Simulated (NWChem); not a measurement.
# A workflow on the pair CF3···BOF−

Aim: the energy (singlet [BCOF4]−, HF/3-21G), then the energy (singlet [CF3]−, HF/3-21G), then the energy (singlet BOF, HF/3-21G), then the energy (singlet [CF3]−, HF/3-21G), then the energy (singlet BOF, HF/3-21G) of CBF4O and its partners. 

The calculation is run with NWChem 7.3.0.

### Step 1. Starting point

The species is [BCOF4]− (7 atoms), meant as a singlet with charge -1. The two molecules were placed rigidly side by side, at 1.3 times their contact distance; the pair isn't optimised.

Bond lengths: F1–C2 1.420 Å, C2–F3 1.420 Å, C2–F4 1.420 Å, O5–B6 1.206 Å, B6–F7 1.282 Å. Angles: F1–C2–F3 100.0°, F1–C2–F4 100.0°, F3–C2–F4 100.0°, O5–B6–F7 180.0°.

### Step 2. The energy at HF/3-21G (run 1)

cbf4o.nw

```
echo
start cbf4o
title "CBF4O"
memory stack 880 mb heap 220 mb global 1100 mb
charge -1

geometry noautosym nocenter noautoz
F    -1.222120    0.038800    0.331920
C    -0.066730   -0.100500   -0.481480
F     0.670180   -1.034400    0.293720
F     0.618680    1.096100   -0.144180
O     6.699590   -2.363690   -0.236380
B     5.517360   -2.414070   -0.003920
F     4.260420   -2.467690    0.243310
end

basis spherical bse
* library 3-21G
end

scf
thresh 1e-08
maxiter 80
noprint "final vectors analysis"
end

task scf energy
```

Started as:

```console
nwchem cbf4o.nw > cbf4o.out
```

Log, cut to the lines that bear on the results:

```text
[...]
  functions       =    63
[...]
  wavefunction    = RHF
[...]
         Total SCF energy =   -532.300778337721
      One-electron energy =  -1226.282462638591
      Two-electron energy =    456.397444678758
 Nuclear repulsion energy =    237.584239622112
        Time for solution =      1.0s
[...]
```

Run time: 1.8 s. Hardware: 1 thread of Intel Xeon Platinum 8488C (Sapphire Rapids), shared host; peak memory 0.1 GiB.

### Step 3. [CF3]−: the energy at HF/3-21G (run 2)

a.nw

```
start a
memory stack 880 mb heap 220 mb global 1100 mb
charge -1

geometry noautosym nocenter noautoz
  F       -1.222120       0.038800       0.331920
  C       -0.066730      -0.100500      -0.481480
  F        0.670180      -1.034400       0.293720
  F        0.618680       1.096100      -0.144180
end

basis spherical bse
  * library 3-21G
end

scf
  thresh 1e-08
  maxiter 80
  noprint "final vectors analysis"
end

task scf energy
```

Started as:

```console
nwchem a.nw > a.out
```

Log, cut to the lines that bear on the results:

```text
[...]
  functions       =    36
[...]
  wavefunction    = RHF
[...]
         Total SCF energy =   -334.315294680451
      One-electron energy =   -715.040341027207
      Two-electron energy =    261.241836759729
 Nuclear repulsion energy =    119.483209587027
        Time for solution =      0.4s
[...]
```

It took 1.3 s on 1 thread of Intel Xeon Platinum 8488C (Sapphire Rapids), shared host; peak memory 0.099 GiB.

### Step 4. BOF: the energy at HF/3-21G (run 3)

calc.nw

```
start calc
memory stack 880 mb heap 220 mb global 1100 mb
charge 0

geometry units angstrom noautosym nocenter noautoz
  O     6.699590   -2.363690   -0.236380
  B     5.517360   -2.414070   -0.003920
  F     4.260420   -2.467690    0.243310
end

basis spherical bse
  O library 3-21G
  B library 3-21G
  F library 3-21G
end

scf
  singlet
  rhf
  thresh 1e-08
  maxiter 80
  print low
end

task scf energy
```

Started as:

```console
nwchem calc.nw > calc.out
```

Log, cut to the lines that bear on the results:

```text
[...]
  functions       =    27
[...]
  wavefunction    = RHF
[...]
         Total SCF energy =   -197.982423838515
      One-electron energy =   -376.037149369038
      Two-electron energy =    126.615907799097
 Nuclear repulsion energy =     51.438817731427
        Time for solution =      0.2s
 Task  times  cpu:        0.2s     wall:        0.2s
[...]
```

Run time: 0.93 s. Hardware: 1 thread of Intel Xeon Platinum 8488C (Sapphire Rapids), shared host; peak memory 0.098 GiB.

### Step 5. [CF3]− among ghost functions: the energy at HF/3-21G (with ghost functions) (run 4)

cf3.nw

```
start cf3
memory 2200 mb
charge -1
geometry units angstroms noautosym nocenter noautoz
 F     -1.222120     0.038800     0.331920
 C     -0.066730    -0.100500    -0.481480
 F      0.670180    -1.034400     0.293720
 F      0.618680     1.096100    -0.144180
 bqO      6.699590    -2.363690    -0.236380
 bqB      5.517360    -2.414070    -0.003920
 bqF      4.260420    -2.467690     0.243310
end
basis spherical bse
 F library 3-21G
 C library 3-21G
 bqO library O 3-21G
 bqB library B 3-21G
 bqF library F 3-21G
end
scf
 nopen 0
 rhf
 thresh 1e-08
 maxiter 80
 noprint "final vectors analysis"
end
task scf energy
```

Started as:

```console
nwchem cf3.nw > cf3.out
```

Log, cut to the lines that bear on the results:

```text
[...]
  functions       =    63
[...]
  wavefunction    = RHF
[...]
         Total SCF energy =   -334.315301080350
      One-electron energy =   -715.040216556084
      Two-electron energy =    261.241705888708
 Nuclear repulsion energy =    119.483209587027
        Time for solution =      0.7s
[...]
```

Run time: 1.4 s. Hardware: 1 thread of Intel Xeon Platinum 8488C (Sapphire Rapids), shared host; peak memory 0.099 GiB.

### Step 6. BOF among ghost functions: a single-point energy at HF/3-21G (with ghost functions) (run 5)

mymol.nw

```
START mymol
TITLE "BFO hf"
memory stack 880 mb heap 220 mb global 1100 mb
charge 0

GEOMETRY units angstroms noautosym nocenter noautoz
 O      6.699590    -2.363690    -0.236380
 B      5.517360    -2.414070    -0.003920
 F      4.260420    -2.467690     0.243310
 bqF     -1.222120     0.038800     0.331920
 bqC     -0.066730    -0.100500    -0.481480
 bqF      0.670180    -1.034400     0.293720
 bqF      0.618680     1.096100    -0.144180
END

BASIS spherical bse
 O library 3-21G
 B library 3-21G
 F library 3-21G
 bqF library F 3-21G
 bqC library C 3-21G
END

SCF
 thresh 1e-08
 maxiter 80
 print low
END

TASK scf energy
```

Started as:

```console
nwchem mymol.nw > mymol.out
```

Log, cut to the lines that bear on the results:

```text
[...]
  functions       =    63
[...]
  wavefunction    = RHF
[...]
         Total SCF energy =   -197.982423980268
      One-electron energy =   -376.037147828625
      Two-electron energy =    126.615906116931
 Nuclear repulsion energy =     51.438817731427
        Time for solution =      0.6s
 Task  times  cpu:        0.6s     wall:        0.6s
[...]
```

Wall time 1.3 s (1 thread of Intel Xeon Platinum 8488C (Sapphire Rapids), shared host); peak memory 0.098 GiB.

### Step 7. What came out

```
                                                                                                                 quantity          value
                                                                                            run 1, HF/3-21G: total energy  -532.30078 Eh
                                                                                                     [CF3]−: total energy  -334.31529 Eh
                                                                                                        BOF: total energy  -197.98242 Eh
                                                                               [CF3]− among ghost functions: total energy  -334.31530 Eh
                                                                                  BOF among ghost functions: total energy  -197.98242 Eh
              interaction energy of the rigid parts [CF3]− and BOF (parts in their own basis; closest atoms 3.87 Å apart)      -0.083 eV
interaction energy of the rigid parts [CF3]− and BOF (parts in the whole basis, counterpoise; closest atoms 3.87 Å apart)      -0.083 eV
```

In words: The interaction energy of the rigid parts [CF3]− and BOF (parts in their own basis; closest atoms 3.87 Å apart) is −0.08 eV (−1.9 kcal/mol): the parts attract. Without counterpoise this holds the superposition error of the basis. The interaction energy of the rigid parts [CF3]− and BOF (parts in the whole basis, counterpoise; closest atoms 3.87 Å apart) is −0.08 eV (−1.9 kcal/mol): the parts attract. The basis-set superposition error is 0.0 kJ/mol. Mulliken charges (run 1, HF/3-21G) run from -0.54 on F3 to +0.87 on B6; they depend strongly on the basis. Mulliken charges ([CF3]−) run from -0.54 on F1 to +0.61 on C2.
